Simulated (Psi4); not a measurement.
# KF (SMILES [F][K]): revPBE/def2-TZVPP

Aim: the vertical ionisation energy of KF at revPBE/def2-TZVPP, from 2 runs. 

Program for the calculation: Psi4 1.11.

### Step 1. The molecule

KF has 2 atoms, charge 0, and is taken as a singlet. SMILES: `[F][K]`. Geometry: relaxed at PBE0-D4/def2-TZVP.

Bond lengths: F1–K2 2.188 Å.

### Step 2. Energy and gradient at revPBE/def2-TZVPP

Input file job.inp:

```
memory 1.6 GB

molecule {
  0 1
  F
  K 1 2.188322
  symmetry c1
}

set globals {
  basis                def2-TZVPP
  puream               true
  e_convergence        1e-09
  d_convergence        1e-08
  scf_type             pk
  dft_radial_points    99
  dft_spherical_points 590
}

result, w = gradient("revpbe", return_wfn=True)
oeprop(w, "LOWDIN_CHARGES", "DIPOLE", "QUADRUPOLE")
```

The run is started by

```console
$ psi4 -i job.inp -o job.out -n 1
```

job.out:

```text
[...]
  Running in c1 symmetry.
[...]
  Nuclear repulsion =   41.351000001174434
[...]
  Multiplicity = 1
[...]
  Nalpha       = 14
  Nbeta        = 14
[...]
    Number of basis functions: 64
[...]
   @RKS iter   1:  -699.53595939539775   -2.47205e-01   1.12967e-02 ADIIS/DIIS
[...]
   @RKS iter  11:  -699.72215089175211   -3.52429e-12   3.15039e-09 DIIS
[...]
    Orbital Energies [Eh]
    ---------------------
    Doubly Occupied:
       1A   -128.807086     2A    -24.049653     3A    -12.855527
       4A    -10.258111     5A    -10.258111     6A    -10.257129
       7A     -1.258563     8A     -0.845880     9A     -0.666033
      10A     -0.666033    11A     -0.650094    12A     -0.164816
      13A     -0.164816    14A     -0.164364
[...]
  @RKS Final Energy:  -699.72215089175211
   => Energetics <=
    Nuclear Repulsion Energy =             41.3510000011744339
    One-Electron Energy =               -1048.7643926951982394
    Two-Electron Energy =                 351.5844405456020922
    DFT Exchange-Correlation Energy =     -43.8931987433302950
    Empirical Dispersion Energy =           0.0000000000000000
    VV10 Nonlocal Energy =                  0.0000000000000000
    Total Energy =                       -699.7221508917521078
[...]
  -Total Gradient:
     Atom            X                  Y                   Z
    ------   -----------------  -----------------  -----------------
       1       -0.000000000025    -0.000000000007     0.004742356075
       2        0.000000000025     0.000000000007    -0.004701207022
[...]
 Multipole Moments:
 ------------------------------------------------------------------------------------
     Multipole            Electronic (a.u.)      Nuclear  (a.u.)        Total (a.u.)
 ------------------------------------------------------------------------------------
 L = 1.  Multiply by 2.5417464519 to convert [e a0] to [Debye]
 Dipole X            :          0.0000000            0.0000000            0.0000000
 Dipole Y            :          0.0000000            0.0000000            0.0000000
 Dipole Z            :          2.4824491            0.7345937            3.2170428
 Magnitude           :                                                    3.2170428
 L = 2.  Multiply by 1.3450342976 to convert [e a0^2] to [Debye ang]
 Quadrupole XX       :        -12.2114787            0.0000000          -12.2114787
 Quadrupole XY       :          0.0000000            0.0000000            0.0000000
[...]
```

Wall time 3.9 s (1 thread of Intel Xeon 6975P-C (Granite Rapids), shared host); peak memory 0.44 GiB.

### Step 3. The doublet cation: the energy at U-revPBE/def2-TZVPP

Input file input.in:

```
memory 1.6 GB

molecule {
  1 2
  F      0.946100    -0.362400     0.470400
  K     -0.916600     0.302200    -0.466300
  symmetry c1
  no_reorient
  no_com
}

set reference uks
set puream true
set e_convergence 1e-09
set d_convergence 1e-08
set scf_type pk
set dft_radial_points 99
set dft_spherical_points 590
set maxiter 100

e, wfn = energy("revpbe/def2-TZVPP", return_wfn=True)
oeprop(wfn, "WIBERG_LOWDIN_INDICES", "QUADRUPOLE", "LOWDIN_CHARGES")
print_variables()
```

The run is started by

```console
$ psi4 -n 1 input.in input.out
```

input.out:

```text
[...]
  Running in c1 symmetry.
[...]
  Nuclear repulsion =   41.351007926764666
[...]
  Multiplicity = 2
[...]
  Nalpha       = 14
  Nbeta        = 13
[...]
    Number of basis functions: 64
[...]
   @UKS iter   1:  -699.35479305741751   -7.24961e-02   2.72689e-03 DIIS/ADIIS
[...]
   @UKS iter  16:  -699.36372347492522   -4.54747e-13   3.52644e-09 DIIS
[...]
   @S^2 Observed:                7.514336936E-01
[...]
    Orbital Energies [Eh]
    ---------------------
    Alpha Occupied:
       1A   -129.062100     2A    -24.592614     3A    -13.112400
       4A    -10.515111     5A    -10.514218     6A    -10.514218
       7A     -1.517138     8A     -1.356522     9A     -0.926711
      10A     -0.916329    11A     -0.916329    12A     -0.712999
      13A     -0.630356    14A     -0.630356
    Alpha Virtual:
      15A     -0.220350    16A     -0.141050    17A     -0.141050
      18A     -0.140731    19A     -0.109614    20A     -0.109614
      21A     -0.103787    22A     -0.103787    23A     -0.088525
      24A     -0.061792    25A      0.042178    26A      0.042178
[...]
  @UKS Final Energy:  -699.36372347492522
   => Energetics <=
    Nuclear Repulsion Energy =             41.3510079267646660
    One-Electron Energy =               -1039.4448725110630676
    Two-Electron Energy =                 342.2987844867157037
    DFT Exchange-Correlation Energy =     -43.5686433773425179
    Empirical Dispersion Energy =           0.0000000000000000
    VV10 Nonlocal Energy =                  0.0000000000000000
    Total Energy =                       -699.3637234749252229
[...]
 Multipole Moments:
 ------------------------------------------------------------------------------------
     Multipole            Electronic (a.u.)      Nuclear  (a.u.)        Total (a.u.)
 ------------------------------------------------------------------------------------
 L = 1.  Multiply by 2.5417464519 to convert [e a0] to [Debye]
 Dipole X            :         15.1779384          -16.8195074           -1.6415690
 Dipole Y            :         -4.1481325            4.6868987            0.5387662
 Dipole Z            :          7.9064199           -8.7420620           -0.8356421
 Magnitude           :                                                    1.9191966
 L = 2.  Multiply by 1.3450342976 to convert [e a0^2] to [Debye ang]
 Quadrupole XX       :        -92.1753890           85.7730581           -6.4023309
 Quadrupole XY       :         28.5272058          -29.8138691           -1.2866633
[...]
```

Run time: 4.5 s. Hardware: 1 thread of Intel Xeon 6975P-C (Granite Rapids), shared host; peak memory 0.43 GiB.

### Step 4. What came out

At revPBE/def2-TZVPP:

| quantity | value |
| --- | --- |
| singlet KF: total energy | -699.72215 Eh |
| singlet KF: dipole moment | 8.18 D |
| singlet KF: HOMO energy | -4.47 eV |
| singlet KF: LUMO energy | -1.65 eV |
| singlet KF: HOMO–LUMO gap | 2.83 eV |
| singlet KF: largest force on an atom | 0.244 eV/Å |
| doublet cation: total energy | -699.36372 Eh |
| doublet cation: HOMO energy (highest over α and β) | -16.41 eV |
| doublet cation: LUMO energy (lowest over α and β) | -15.28 eV |
| doublet cation: ⟨S²⟩ | 0.751 |
| vertical ionisation energy (to the doublet cation) | 9.753 eV |

In words: Removing an electron at fixed nuclei costs 9.75 eV (941 kJ/mol). −ε(HOMO) before ionisation, 4.47 eV, is 5.28 eV below this ionisation energy.
